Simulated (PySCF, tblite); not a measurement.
# C2H2BF5O2: geometry, infrared bands and NMR shifts

Aim: predict the infrared bands and NMR shifts of C2H2BF5O2 (`FCOB(F)OC(F)(F)F`).

The runs use tblite 0.8.0 and PySCF 2.14.0, with density-fitted response routines of our own; the level of theory stands in each step. All values are computed, except where a source is named. Atoms are numbered from 0 throughout.

## 1. The molecule as given

12 atoms, charge 0, multiplicity 1; geometry from: force field or distance geometry start.

Bonds of the start (Å): F0–C1 1.39, C1–O2 1.42, O2–B3 1.49, B3–F4 1.46, B3–O5 1.46, O5–C6 1.36, C6–F7 1.38, C6–F8 1.39, C6–F9 1.39, C1–H10 1.10, C1–H11 1.12.

## 2. Relaxing the molecule with GFN2-xTB

The job: settings as JSON, then the geometry in Å.

```
{"job": {"kind": "relax", "xc": "GFN2-xTB", "basis": "xTB"}, "charge": 0, "multiplicity": 1}
F      2.113500    -0.742000    -1.063700
C      2.117100     0.281300    -0.125900
O      1.507500    -0.242100     1.043700
B      0.135300    -0.583500     0.574900
F     -0.541700    -1.565300     1.423800
O     -0.605000     0.433500    -0.166500
C     -1.944100     0.199100    -0.270400
F     -2.591000     0.124000     0.943700
F     -2.544100     1.262100    -0.938900
F     -2.270100    -0.930300    -1.006500
H      3.134600     0.643600     0.071300
H      1.489200     1.119000    -0.511700
```

On the command line:

```
$ OMP_NUM_THREADS=1 python probes_run.py task.json out
```

This one command runs all jobs of the session in turn.

What it wrote:

```text
step      E/eV     max force
  0   -1045.70332    4.156
  1   -1046.57783    2.556
  2   -1046.91225    2.902
  3   -1047.03665    0.986
  4   -1047.07840    0.583
  5   -1047.14355    0.771
  6   -1047.16820    0.621
  7   -1047.18973    0.458
  8   -1047.20482    0.441
  9   -1047.22611    0.410
 10   -1047.24039    0.383
 11   -1047.25296    0.382
 12   -1047.26537    0.355
 13   -1047.28022    0.407
 14   -1047.29294    0.310
 15   -1047.30133    0.265
 16   -1047.30736    0.253
 17   -1047.31261    0.204
 18   -1047.31671    0.169
 19   -1047.31920    0.101
 20   -1047.32059    0.113
 21   -1047.32153    0.112
 22   -1047.32221    0.071
 23   -1047.32265    0.064
 24   -1047.32301    0.064
 25   -1047.32348    0.068
 26   -1047.32418    0.087
 27   -1047.32514    0.094
 28   -1047.32628    0.085
 29   -1047.32749    0.096
 30   -1047.32854    0.089
 31   -1047.32921    0.064
 32   -1047.32960    0.041
 33   -1047.32987    0.050
 34   -1047.33017    0.058
 35   -1047.33057    0.068
 36   -1047.33107    0.091
 37   -1047.33173    0.107
 38   -1047.33270    0.113
 39   -1047.33427    0.132
 40   -1047.33643    0.146
 41   -1047.33851    0.114
 42   -1047.33967    0.076
 43   -1047.34001    0.063
 44   -1047.34029    0.064
 45   -1047.34053    0.050
 46   -1047.34105    0.049
 47   -1047.34132    0.056
 48   -1047.34205    0.089
 49   -1047.34310    0.106
 50   -1047.34494    0.119
 51   -1047.34765    0.138
 52   -1047.35048    0.145
 53   -1047.34983    0.209
 54   -1047.35298    0.118
 55   -1047.35428    0.067
 56   -1047.35494    0.062
 57   -1047.35541    0.064
 58   -1047.35571    0.071
 59   -1047.35615    0.053
 60   -1047.35642    0.046
 61   -1047.35663    0.040
 62   -1047.35673    0.034
 63   -1047.35682    0.023
 64   -1047.35691    0.026
 65   -1047.35702    0.027
 66   -1047.35712    0.027
 67   -1047.35722    0.026
 68   -1047.35732    0.028
 69   -1047.35740    0.032
 70   -1047.35748    0.022
 71   -1047.35754    0.012
 72   -1047.35757    0.010
 73   -1047.35760    0.014
 74   -1047.35763    0.021
 75   -1047.35767    0.021
 76   -1047.35772    0.022
 77   -1047.35780    0.022
 78   -1047.35795    0.032
 79   -1047.35817    0.037
 80   -1047.35840    0.039
 81   -1047.35860    0.042
 82   -1047.35877    0.034
 83   -1047.35890    0.029
 84   -1047.35899    0.016
 85   -1047.35902    0.009
```

Relaxation path: (not every step is listed)

| step | energy from step 0 (eV) | largest force (eV/Å) |
| --- | --- | --- |
| 0 | 0.0000 | 4.1564 |
| 1 | -0.8745 | 2.5560 |
| 2 | -1.2089 | 2.9025 |
| 3 | -1.3333 | 0.9860 |
| 4 | -1.3751 | 0.5831 |
| 5 | -1.4402 | 0.7714 |
| 6 | -1.4649 | 0.6210 |
| 7 | -1.4864 | 0.4584 |
| 8 | -1.5015 | 0.4409 |
| 15 | -1.5980 | 0.2649 |
| 22 | -1.6189 | 0.0712 |
| 29 | -1.6242 | 0.0960 |
| 36 | -1.6277 | 0.0912 |
| 43 | -1.6367 | 0.0626 |
| 50 | -1.6416 | 0.1188 |
| 57 | -1.6521 | 0.0638 |
| 64 | -1.6536 | 0.0262 |
| 71 | -1.6542 | 0.0117 |
| 78 | -1.6546 | 0.0321 |
| 80 | -1.6551 | 0.0389 |
| 81 | -1.6553 | 0.0425 |
| 82 | -1.6554 | 0.0340 |
| 83 | -1.6556 | 0.0287 |
| 84 | -1.6557 | 0.0161 |
| 85 | -1.6557 | 0.0093 |

Close pairs (by a distance rule), those that changed most:

| bond | before (Å) | after (Å) | change (Å) |
| --- | --- | --- | --- |
| O2–B3 | 1.490 | 1.331 | -0.158 |
| B3–F4 | 1.464 | 1.317 | -0.147 |
| B3–O5 | 1.460 | 1.378 | -0.082 |
| C6–F8 | 1.392 | 1.329 | -0.063 |
| C6–F9 | 1.387 | 1.333 | -0.054 |
| C6–F7 | 1.378 | 1.337 | -0.040 |
| O5–C6 | 1.363 | 1.325 | -0.039 |
| F0–C1 | 1.388 | 1.357 | -0.031 |

The final coordinates are the input of the step that follows.

## 3. Vibrational analysis with GFN2-xTB

The job: settings as JSON, then the geometry in Å.

```
{"job": {"kind": "ir", "xc": "GFN2-xTB", "basis": "xTB"}, "charge": 0, "multiplicity": 1}
F      1.934148    -0.019216    -1.406572
C      2.157300     0.331781    -0.114711
O      1.401797    -0.458470     0.745700
B      0.076647    -0.577409     0.699931
F     -0.503667    -1.388285     1.559880
O     -0.681712     0.146092    -0.194440
C     -2.000715     0.105769    -0.309489
F     -2.633119     0.522390     0.792865
F     -2.384988     0.907355    -1.296919
F     -2.475756    -1.109023    -0.584970
H      3.215872     0.143199     0.103028
H      1.895392     1.395131    -0.020328
```

What it wrote:

```text
mode    cm-1     km/mol
  1      31.9      0.87
  2      43.3      7.48
  3      78.7      3.88
  4      87.1      1.69
  5     126.6      1.39
  6     164.2      6.68
  7     309.8      5.22
  8     361.4      5.33
  9     391.5      5.31
 10     428.5     25.19
 11     503.5     10.76
 12     530.9     36.20
 13     577.6     42.69
 14     598.5     94.40
 15     628.6     38.85
 16     766.3      1.07
 17     907.8     70.14
 18    1037.0     63.96
 19    1066.1     87.15
 20    1072.3    290.38
 21    1074.7    304.30
 22    1108.1    298.88
 23    1211.5      8.50
 24    1220.7   1145.47
 25    1239.2    112.31
 26    1306.9    188.64
 27    1375.5    515.32
 28    1417.1     45.98
 29    2895.9     20.37
 30    2929.6      6.73
```

Which atoms move in the most intense modes:

| cm⁻¹ | km/mol | atoms |
| --- | --- | --- |
| 598 | 94.4 | O2 20 %, B3 20 %, O5 16 % |
| 1072 | 290.4 | C6 33 %, C1 24 %, O2 18 % |
| 1075 | 304.3 | C6 44 %, C1 16 %, O2 16 % |
| 1108 | 298.9 | C6 74 %, F8 18 % |
| 1221 | 1145.5 | O5 41 %, B3 27 %, C6 27 % |
| 1239 | 112.3 | B3 30 %, C6 29 %, O2 10 % |
| 1307 | 188.6 | H11 35 %, H10 35 %, B3 15 % |
| 1376 | 515.3 | B3 53 %, O2 20 % |

## 4. Nuclear shieldings: PBE0/pcSseg-1

Settings changed since step 3:

```diff
@@ -1,2 +1,2 @@
-{"job": {"kind": "ir", "xc": "GFN2-xTB", "basis": "xTB"}, "charge": 0, "multiplicity": 1}
+{"job": {"kind": "nmr", "xc": "PBE0", "basis": "pcSseg-1"}, "charge": 0, "multiplicity": 1}
 F      1.934148    -0.019216    -1.406572
```

Method: GIAO PBE0/pcSseg-1 NMR shielding, non-relativistic, gas phase.

What it wrote:

```text
coarse grid: 12104 points
cycle   1  E = -750.9209704819  dE =  1.917e+00  |g| = 1.280e+00  |ddm| = 2.980e+00
cycle   2  E = -750.7041531855  dE =  2.168e-01  |g| = 1.787e+00  |ddm| = 1.332e+00
cycle   3  E = -751.1864293906  dE = -4.823e-01  |g| = 8.140e-02  |ddm| = 7.856e-01
cycle   4  E = -751.1868504518  dE = -4.211e-04  |g| = 6.382e-02  |ddm| = 6.512e-02
cycle   5  E = -751.1874936629  dE = -6.432e-04  |g| = 7.492e-03  |ddm| = 3.084e-02
cycle   6  E = -751.1875012478  dE = -7.585e-06  |g| = 2.980e-03  |ddm| = 4.859e-03
final grid: 124808 points
cycle   7  E = -751.2953176629  dE = -6.430e-05  |g| = 1.207e-02  |ddm| = 1.947e-02
cycle   8  E = -751.2952956276  dE =  2.204e-05  |g| = 1.681e-02  |ddm| = 1.274e-02
cycle   9  E = -751.2953414789  dE = -4.585e-05  |g| = 1.211e-03  |ddm| = 7.746e-03
cycle  10  E = -751.2953417353  dE = -2.564e-07  |g| = 3.577e-04  |ddm| = 8.001e-04
cycle  11  E = -751.2953417534  dE = -1.808e-08  |g| = 9.789e-05  |ddm| = 1.966e-04
cycle  12  E = -751.2953417549  dE = -1.519e-09  |g| = 2.294e-05  |ddm| = 6.343e-05
cycle  13  E = -751.2953417550  dE = -7.003e-11  |g| = 7.709e-06  |ddm| = 1.438e-05
converged SCF energy = -751.2953417550

GIAO shielding tensors (ppm)
atom      isotropic    diamagn.    paramagn.     s11        s22        s33       span
  0 F      338.005     474.805    -136.800    220.030    342.648    451.337    231.307
  1 C       84.604     237.719    -153.115     62.702     81.338    109.772     47.070
  2 O      197.423     393.085    -195.662    104.896    182.650    304.724    199.828
  3 B       87.295     198.195    -110.901     77.122     83.592    101.171     24.049
  4 F      293.987     468.321    -174.334    172.075    331.958    377.928    205.853
  5 O      179.424     399.679    -220.255    125.808    197.842    214.621     88.813
  6 C       58.740     235.755    -177.014     55.882     58.785     61.554      5.673
  7 F      234.685     470.692    -236.007    170.430    180.164    353.462    183.033
  8 F      242.590     469.609    -227.019    179.629    195.221    352.920    173.290
  9 F      236.787     470.633    -233.845    173.779    185.296    351.288    177.509
 10 H       25.842      25.820       0.023     21.195     25.574     30.758      9.564
 11 H       25.650      28.647      -2.997     22.476     25.193     29.282      6.806
```

Run time: 21 s. Hardware: 1 thread of Intel Xeon 6975P-C, shared host; peak memory 0.8 GiB.

Shifts follow as δ = σ(reference) − σ, with reference shieldings (ppm) from runs at the same level and on the same kind of geometry: 1H TMS 31.72, 13C TMS 186.9, 19F CFCl3 170.9, 17O H2O 336.1, 11B BF3·OEt2 100.1. The references are single molecules in the gas phase, so shifts against H2O, NH3, PH3, H3PO4 or CFCl3 are not on the usual liquid scales and can be off by tens of ppm. Atoms listed in one row are averaged.

| atoms | environment | σ (ppm) | δ (ppm) | δ scaled to CDCl3 |
| --- | --- | --- | --- | --- |
| C6 | CF3 carbon | 58.7 | 128.2 | 123.2 |
| C1 | sp3 CH2 bonded to F and O | 84.6 | 102.3 | 98.0 |
| H10, H11 | hydrogen on an sp3 CH2 bonded to F and O | 25.75 | 5.97 | 5.73 |
| F7, F8, F9 | fluorine of an OCF3 group | 238.0 | -67.1 | – |
| F4 | fluorine bonded to B | 294.0 | -123.0 | – |
| F0 | fluorine on an sp3 carbon | 338.0 | -167.1 | – |
| O5 | oxygen bonded to C, B | 179.4 | 156.7 | – |
| O2 | oxygen bonded to C, B | 197.4 | 138.7 | – |
| B3 | boron bonded to F, 2 O | 87.3 | 12.8 | – |

The scaled column applies a straight-line fit of computed shieldings to shifts measured in CDCl3, and one for carbons that bear F (root-mean-square error 0.16 ppm for H, 1.9 ppm for C).

The run also stored atomic charges by several schemes (e):

| atoms | Mulliken | IAO | Hirshfeld | ESP fit |
| --- | --- | --- | --- | --- |
| F0 | -0.31 | -0.31 | -0.11 | -0.23 |
| C1 | 0.39 | 0.23 | 0.11 | 0.27 |
| O2 | -0.47 | -0.40 | -0.18 | -0.52 |
| B3 | 0.71 | 0.75 | 0.34 | 0.97 |
| F4 | -0.28 | -0.31 | -0.14 | -0.34 |
| O5 | -0.49 | -0.41 | -0.18 | -0.44 |
| C6 | 0.97 | 0.96 | 0.32 | 0.66 |
| F7, F8, F9 | -0.25 | -0.27 | -0.10 | -0.19 |

Mayer bond orders: F0–C1 0.94, C1–O2 0.92, O2–B3 1.20, B3–F4 1.13, B3–O5 1.01, O5–C6 1.04, C6–F7 1.02, C6–F8 1.06, C6–F9 1.02.

## 5. Results

```
                                                                 quantity                      value
                                strongest single infrared mode (GFN2-xTB)     1221 cm⁻¹, 1145 km/mol
                                             zero-point energy (GFN2-xTB)              36.4 kcal/mol
                                   13C shifts against TMS (PBE0/pcSseg-1)           128.2, 102.3 ppm
   1H shifts against TMS (PBE0/pcSseg-1, means over atoms taken as alike)                   5.97 ppm
19F shifts against CFCl3 (PBE0/pcSseg-1, means over atoms taken as alike)  -67.1, -123.0, -167.1 ppm
                                   17O shifts against H2O (PBE0/pcSseg-1)           156.7, 138.7 ppm
                              11B shifts against BF3·OEt2 (PBE0/pcSseg-1)                   12.8 ppm
```

What this shows: Over 85 steps the energy fell by 1.656 eV; of the close pairs, O2–B3 changed most, 1.490 to 1.331 Å. No mode is imaginary among the 30: a minimum at this level. The strongest single mode, at 1221 cm⁻¹, has its largest shares on O5, B3 and C6 (the list is cut at 3 atoms). GFN2-xTB is a fitted tight-binding method: band positions and strengths are rough. Its intensities can rank the bands wrongly. At PBE0/pcSseg-1: Shielding is most anisotropic at F0 (span 231 ppm, paramagnetic term -137 ppm).
